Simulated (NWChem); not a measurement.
System meant: hexafluorobenzene (C$_{6}$F$_{6}$); SMILES c1(c(F)c(F)c(c(F)c1F)F)F

Input file for NWChem:

```
start job
memory heap 200 mb stack 900 mb global 1100 mb
geometry units angstroms noautoz
  F      1.933305    -1.926627     0.000000
  C      0.987301    -0.983898     0.000000
  C     -0.358431    -1.346976     0.000000
  F     -0.701856    -2.637605     0.000000
  C     -1.345731    -0.363078     0.000000
  F     -2.635161    -0.710977     0.000000
  C     -0.987301     0.983898     0.000000
  F     -1.933305     1.926627     0.000000
  C      0.358431     1.346976     0.000000
  F      0.701856     2.637605     0.000000
  C      1.345731     0.363078     0.000000
  F      2.635161     0.710977     0.000000
end
basis spherical
  * library def2-svp
end
dft
  xc b3lyp
  iterations 4
  mulliken
end
task dft energy
```

End of the output:

```
    Atom       Charge   Shell Charges
 -----------   ------   -------------------------------------------------------
    1 F    9     9.03   1.98  1.02  0.73  3.21  2.09  0.01
    2 C    6     5.97   1.96  0.61  0.27  1.90  1.03  0.19
    3 C    6     5.97   1.96  0.61  0.27  1.90  1.03  0.19
    4 F    9     9.03   1.98  1.02  0.73  3.21  2.09  0.01
    5 C    6     5.97   1.96  0.61  0.27  1.90  1.03  0.19
    6 F    9     9.03   1.98  1.02  0.73  3.21  2.09  0.01
    7 C    6     5.97   1.96  0.61  0.27  1.90  1.03  0.19
    8 F    9     9.03   1.98  1.02  0.73  3.21  2.09  0.01
    9 C    6     5.97   1.96  0.61  0.27  1.90  1.03  0.19
   10 F    9     9.03   1.98  1.02  0.73  3.21  2.09  0.01
   11 C    6     5.97   1.96  0.61  0.27  1.90  1.03  0.19
   12 F    9     9.03   1.98  1.02  0.73  3.21  2.09  0.01

 center of mass
 --------------
 x =  -0.00000000 y =  -0.00000000 z =   0.00000000

 moments of inertia (a.u.)
 ------------------
        1766.000823311801           0.000000000000           0.000000000000
           0.000000000000        1766.000823311801           0.000000000000
           0.000000000000           0.000000000000        3532.001646623602

     Multipole analysis of the density
     ---------------------------------

     L   x y z        total         alpha         beta         nuclear
     -   - - -        -----         -----         ----         -------
     0   0 0 0     -0.000000    -45.000000    -45.000000     90.000000

     1   1 0 0     -0.000000     -0.000000     -0.000000      0.000000
     1   0 1 0      0.000000      0.000000      0.000000     -0.000000
     1   0 0 1     -0.000000     -0.000000     -0.000000      0.000000

     2   2 0 0    -50.380358   -446.770162   -446.770162    843.159965
     2   1 1 0     -0.000000     -0.000000     -0.000000      0.000000
     2   1 0 1      0.000000      0.000000      0.000000      0.000000
     2   0 2 0    -50.380358   -446.770162   -446.770162    843.159965
     2   0 1 1      0.000000      0.000000      0.000000      0.000000
     2   0 0 2    -44.376381    -22.188191    -22.188191      0.000000

 ------------------------------------------------------------------------
 dft energy failed                                                                                  0
 ------------------------------------------------------------------------
 ------------------------------------------------------------------------
  current input line :
    25: task dft energy
 ------------------------------------------------------------------------
 ------------------------------------------------------------------------
 This type of error is most commonly associated with calculations not reaching convergence criteria
 ------------------------------------------------------------------------
 For more information see the NWChem manual at https://nwchemgit.github.io

0:dft energy failed:Received an Error in Communication
```

Q: Can this run be used? If not, why, and what is the fix?

A: Convergence was not reached. Cause: the SCF was allowed too few iterations. This input runs:
```
start job
memory heap 200 mb stack 900 mb global 1100 mb
geometry units angstroms noautoz
  F      1.933305    -1.926627     0.000000
  C      0.987301    -0.983898     0.000000
  C     -0.358431    -1.346976     0.000000
  F     -0.701856    -2.637605     0.000000
  C     -1.345731    -0.363078     0.000000
  F     -2.635161    -0.710977     0.000000
  C     -0.987301     0.983898     0.000000
  F     -1.933305     1.926627     0.000000
  C      0.358431     1.346976     0.000000
  F      0.701856     2.637605     0.000000
  C      1.345731     0.363078     0.000000
  F      2.635161     0.710977     0.000000
end
basis spherical
  F library def2-svp
  C library def2-svp
end
dft
  xc b3lyp
  iterations 150
  mulliken
end
task dft energy
```
It converges to -826.98723 Ha (B3LYP/def2-SVP).
